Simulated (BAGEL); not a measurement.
# doublet CH5ClSSi+ at 4 levels

Aim: a comparison of 4 runs (ROHF/6-31G*, UHF/6-31G*, ROHF/def2-SVP, UHF/def2-SVP) of doublet CH5ClSSi+. 

The results are computed with BAGEL 1.2.2.

1 further run of the same task is left out (set aside as unsound or not needed). Runs told in other sessions of the task aren't counted.

## Step 1: The system as given

The species is CH5ClSSi+ (9 atoms), meant as a doublet with charge +1. As SMILES of the parent species, `C[SiH](S)Cl`. The coordinates come from a PBE0-D4/def2-TZVP relaxation. This is one conformer, not always the lowest. That shape belongs to the parent species and isn't relaxed for this state.

Bond lengths: C1–Si2 1.855 Å, Si2–S3 2.127 Å, Si2–Cl4 2.062 Å, C1–H5 1.092 Å, C1–H6 1.092 Å, C1–H7 1.092 Å, Si2–H8 1.480 Å, S3–H9 1.344 Å. Some angles: C1–Si2–S3 112.6°, C1–Si2–Cl4 107.8°, S3–Si2–Cl4 111.5°, C1–Si2–H8 113.1°, S3–Si2–H8 104.3°, Cl4–Si2–H8 107.4°, Si2–C1–H5 110.1°, Si2–C1–H6 110.6°, Si2–C1–H7 110.2°, Si2–S3–H9 94.4°.

## Step 2: A single-point energy at ROHF/6-31G(d) (density fitting with qzvpp-jkfit, spherical functions) (run 1)

calc.json reads:

```json
{ "bagel": [

{
  "title": "molecule",
  "basis": "6-31gs.json",
  "df_basis": "qzvpp-jkfit",
  "angstrom": true,
  "geometry": [
    { "atom": "C", "xyz": [      -0.274200,       1.016100,      -0.538000 ] },
    { "atom": "Si", "xyz": [       0.059000,      -0.772900,      -0.179600 ] },
    { "atom": "S", "xyz": [       1.538300,      -1.045300,       1.324800 ] },
    { "atom": "Cl", "xyz": [      -1.729000,      -1.652100,       0.352100 ] },
    { "atom": "H", "xyz": [       0.644700,       1.511900,      -0.858200 ] },
    { "atom": "H", "xyz": [      -0.651800,       1.523200,       0.352700 ] },
    { "atom": "H", "xyz": [      -1.023000,       1.110000,      -1.327900 ] },
    { "atom": "H", "xyz": [       0.585300,      -1.511200,      -1.349400 ] },
    { "atom": "H", "xyz": [       0.939300,      -0.226000,       2.206500 ] }
  ]
},

{
  "title": "rohf",
  "charge": 1,
  "nopen": 1
},

{
  "title": "print",
  "file": "orbitals.molden",
  "orbitals": true
}

]}
```

The basis set 6-31G* is read from a file made from the Basis Set Exchange's data (not shown).

The run is started by

```console
$ BAGEL_NUM_THREADS=1 BAGEL calc.json > calc.out
```

The program printed:

```text
* using 1 threads per process

  ===============================================================
  ===============================================================

  *** Geometry ***

  { "atom" : "C", "xyz" : [     -0.518163,      1.920151,     -1.016673 ] },
  { "atom" : "Si", "xyz" : [      0.111494,     -1.460569,     -0.339395 ] },
  { "atom" : "S", "xyz" : [      2.906966,     -1.975331,      2.503509 ] },
  { "atom" : "Cl", "xyz" : [     -3.267336,     -3.122017,      0.665373 ] },
  { "atom" : "H", "xyz" : [      1.218306,      2.857077,     -1.621763 ] },
  { "atom" : "H", "xyz" : [     -1.231723,      2.878431,      0.666506 ] },
  { "atom" : "H", "xyz" : [     -1.933190,      2.097596,     -2.509367 ] },
  { "atom" : "H", "xyz" : [      1.106057,     -2.855754,     -2.549996 ] },
  { "atom" : "H", "xyz" : [      1.775020,     -0.427078,      4.169681 ] },

  Number of auxiliary basis functions:      549

  Since a DF basis is specified, we compute 2- and 3-index integrals:
    o Being stored without compression. Storage requirement is 0.027 GB

  Number of basis functions:       78
  Number of electrons      :       58

    * METHOD: MOLECULE                             0.32

  *** Open-shell HF ***

  === Nuclear Repulsion ===
   273.6981612377

      * DIIS with orbital gradients will be used.

  === ROHF iteration (6-31gs.json) ===
      0      -1186.29323311          0.02624880           0.18
      1      -1186.41402558          0.01065365           0.18
      2      -1186.43195824          0.00452200           0.17
      3      -1186.43570821          0.00090303           0.16
      4      -1186.43612239          0.00020344           0.16
      5      -1186.43618842          0.00008929           0.16
      6      -1186.43620155          0.00004449           0.17
      7      -1186.43620792          0.00003272           0.17
      8      -1186.43621074          0.00002397           0.18
      9      -1186.43621307          0.00001200           0.18
     10      -1186.43621348          0.00000498           0.17
     11      -1186.43621336          0.00000222           0.19
     12      -1186.43621330          0.00000108           0.17
     13      -1186.43621329          0.00000044           0.17
     14      -1186.43621331          0.00000017           0.17
     15      -1186.43621332          0.00000009           0.19
     16      -1186.43621333          0.00000007           0.19
     17      -1186.43621333          0.00000005           0.19
     18      -1186.43621333          0.00000003           0.18
     19      -1186.43621332          0.00000002           0.17
     20      -1186.43621332          0.00000001           0.20
    * SCF iteration converged.

    * S^2 (ROHF) is 0.7500

    * Permanent dipole moment:
           (   -1.982265,    -0.813711,    -0.836979) a.u.

    * METHOD: ROHF                                 3.89

    * METHOD: PRINT                                0.01

  ===============================================================
```

It took 4.5 s on 1 thread of Arm Neoverse V2, shared host.

## Step 3: The energy at UHF/6-31G(d) (density fitting with qzvpp-jkfit, spherical functions) (run 2)

hf.json reads:

```json
{ "bagel" : [

{
  "title" : "molecule",
  "basis" : "6-31gs.json",
  "df_basis" : "qzvpp-jkfit",
  "angstrom" : true,
  "geometry" : [
    { "atom" : "C", "xyz" : [   -0.274200,    1.016100,   -0.538000 ] },
    { "atom" : "Si", "xyz" : [    0.059000,   -0.772900,   -0.179600 ] },
    { "atom" : "S", "xyz" : [    1.538300,   -1.045300,    1.324800 ] },
    { "atom" : "Cl", "xyz" : [   -1.729000,   -1.652100,    0.352100 ] },
    { "atom" : "H", "xyz" : [    0.644700,    1.511900,   -0.858200 ] },
    { "atom" : "H", "xyz" : [   -0.651800,    1.523200,    0.352700 ] },
    { "atom" : "H", "xyz" : [   -1.023000,    1.110000,   -1.327900 ] },
    { "atom" : "H", "xyz" : [    0.585300,   -1.511200,   -1.349400 ] },
    { "atom" : "H", "xyz" : [    0.939300,   -0.226000,    2.206500 ] }
  ]
},
{
  "title" : "uhf",
  "charge" : 1,
  "nopen" : 1
},
{
  "title" : "print",
  "file" : "orbitals.molden",
  "orbitals" : true
}

]}
```

The basis set 6-31G* is read from a file made from the Basis Set Exchange's data (not shown).

The run is started by

```console
$ BAGEL_NUM_THREADS=1 BAGEL hf.json > hf.out
```

The program printed:

```text
* using 1 threads per process

  ===============================================================
  ===============================================================

  *** Geometry ***

  { "atom" : "C", "xyz" : [     -0.518163,      1.920151,     -1.016673 ] },
  { "atom" : "Si", "xyz" : [      0.111494,     -1.460569,     -0.339395 ] },
  { "atom" : "S", "xyz" : [      2.906966,     -1.975331,      2.503509 ] },
  { "atom" : "Cl", "xyz" : [     -3.267336,     -3.122017,      0.665373 ] },
  { "atom" : "H", "xyz" : [      1.218306,      2.857077,     -1.621763 ] },
  { "atom" : "H", "xyz" : [     -1.231723,      2.878431,      0.666506 ] },
  { "atom" : "H", "xyz" : [     -1.933190,      2.097596,     -2.509367 ] },
  { "atom" : "H", "xyz" : [      1.106057,     -2.855754,     -2.549996 ] },
  { "atom" : "H", "xyz" : [      1.775020,     -0.427078,      4.169681 ] },

  Number of auxiliary basis functions:      549

  Since a DF basis is specified, we compute 2- and 3-index integrals:
    o Being stored without compression. Storage requirement is 0.027 GB

  Number of basis functions:       78
  Number of electrons      :       58

    * METHOD: MOLECULE                             0.28

  *** Open-shell HF ***

  === Nuclear Repulsion ===
   273.6981612377

      * DIIS with orbital gradients will be used.

  === UHF iteration (6-31gs.json) ===
      0      -1186.29323311          0.02624880           0.15
      1      -1186.41819319          0.01061313           0.15
      2      -1186.43660596          0.00447031           0.16
      3      -1186.44022202          0.00088850           0.18
      4      -1186.44072990          0.00020282           0.17
      5      -1186.44077758          0.00009782           0.17
      6      -1186.44079795          0.00004858           0.19
      7      -1186.44080341          0.00003415           0.17
      8      -1186.44080695          0.00002430           0.17
      9      -1186.44080911          0.00001296           0.18
     10      -1186.44080972          0.00000516           0.16
     11      -1186.44080988          0.00000203           0.17
     12      -1186.44080992          0.00000105           0.17
     13      -1186.44080994          0.00000053           0.17
     14      -1186.44080995          0.00000026           0.17
     15      -1186.44080995          0.00000012           0.18
     16      -1186.44080995          0.00000006           0.17
     17      -1186.44080995          0.00000005           0.16
     18      -1186.44080995          0.00000004           0.16
     19      -1186.44080995          0.00000002           0.17
     20      -1186.44080995          0.00000001           0.16
     21      -1186.44080995          0.00000001           0.16
    * SCF iteration converged.

    * S^2 (UHF) is 0.7607

    * Permanent dipole moment:
           (   -1.982381,    -0.812270,    -0.835712) a.u.

    * METHOD: UHF                                  3.88

    * METHOD: PRINT                                0.01

  ===============================================================
```

Run time: 4.5 s. Hardware: 1 thread of Arm Neoverse V2, shared host.

Run 3 isn't shown in full; the table further down has it.

## Step 4: The energy at UHF/def2-SVP (density fitting with qzvpp-jkfit) (run 4)

input.json reads:

```json
{ "bagel": [

{
  "title": "molecule",
  "basis": "svp",
  "df_basis": "qzvpp-jkfit",
  "angstrom": true,
  "geometry": [
    { "atom": "C", "xyz": [   -0.274200,    1.016100,   -0.538000 ] },
    { "atom": "Si", "xyz": [    0.059000,   -0.772900,   -0.179600 ] },
    { "atom": "S", "xyz": [    1.538300,   -1.045300,    1.324800 ] },
    { "atom": "Cl", "xyz": [   -1.729000,   -1.652100,    0.352100 ] },
    { "atom": "H", "xyz": [    0.644700,    1.511900,   -0.858200 ] },
    { "atom": "H", "xyz": [   -0.651800,    1.523200,    0.352700 ] },
    { "atom": "H", "xyz": [   -1.023000,    1.110000,   -1.327900 ] },
    { "atom": "H", "xyz": [    0.585300,   -1.511200,   -1.349400 ] },
    { "atom": "H", "xyz": [    0.939300,   -0.226000,    2.206500 ] }
  ]
},
{ "title": "uhf", "charge": 1, "nopen": 1 },
{ "title": "print", "file": "orbitals.molden", "orbitals": true }

]}
```

The run is started by

```console
$ BAGEL_NUM_THREADS=1 BAGEL input.json > input.out
```

The program printed:

```text
* using 1 threads per process

  ===============================================================
  ===============================================================

  *** Geometry ***

  { "atom" : "C", "xyz" : [     -0.518163,      1.920151,     -1.016673 ] },
  { "atom" : "Si", "xyz" : [      0.111494,     -1.460569,     -0.339395 ] },
  { "atom" : "S", "xyz" : [      2.906966,     -1.975331,      2.503509 ] },
  { "atom" : "Cl", "xyz" : [     -3.267336,     -3.122017,      0.665373 ] },
  { "atom" : "H", "xyz" : [      1.218306,      2.857077,     -1.621763 ] },
  { "atom" : "H", "xyz" : [     -1.231723,      2.878431,      0.666506 ] },
  { "atom" : "H", "xyz" : [     -1.933190,      2.097596,     -2.509367 ] },
  { "atom" : "H", "xyz" : [      1.106057,     -2.855754,     -2.549996 ] },
  { "atom" : "H", "xyz" : [      1.775020,     -0.427078,      4.169681 ] },

  Number of auxiliary basis functions:      549

  Since a DF basis is specified, we compute 2- and 3-index integrals:
    o Being stored without compression. Storage requirement is 0.038 GB

  Number of basis functions:       93
  Number of electrons      :       58

    * METHOD: MOLECULE                             0.27

  *** Open-shell HF ***

  === Nuclear Repulsion ===
   273.6981612377

      * DIIS with orbital gradients will be used.

  === UHF iteration (svp) ===
      0      -1185.96087498          0.02593676           0.22
      1      -1186.08852704          0.01118138           0.21
      2      -1186.10884022          0.00495488           0.21
      3      -1186.11320164          0.00081905           0.20
      4      -1186.11365674          0.00014727           0.21
      5      -1186.11368826          0.00006629           0.20
[... 15 lines of this table left out ...]
     21      -1186.11370448          0.00000001           0.20
     22      -1186.11370448          0.00000001           0.20
    * SCF iteration converged.

    * S^2 (UHF) is 0.7605

    * Permanent dipole moment:
           (   -1.862360,    -0.770674,    -0.857824) a.u.

    * METHOD: UHF                                  4.92

    * METHOD: PRINT                                0.02

  ===============================================================
```

It took 5.4 s on 1 thread of Arm Neoverse V2, shared host; peak memory 0.15 GiB.

## Step 5: The series

```csv
run,level,energy (Eh),⟨S²⟩,wall time
1,"ROHF/6-31G* (density fitting with qzvpp-jkfit, spherical functions)",-1186.436213,0.750,4.5 s
2,"UHF/6-31G* (density fitting with qzvpp-jkfit, spherical functions)",-1186.440810,0.761,4.5 s
3,ROHF/def2-SVP (density fitting with qzvpp-jkfit),-1186.109147,0.750,5.7 s
4,UHF/def2-SVP (density fitting with qzvpp-jkfit),-1186.113704,0.760,5.4 s
```

## Step 6: Summary of results

| quantity | value |
| --- | --- |
| run 4: total energy | -1186.11370 Eh |
| run 4: ⟨S²⟩ | 0.760 |

Over the runs the total energy spans 9.025 eV. All runs together took 20 s, the longest 5.7 s.
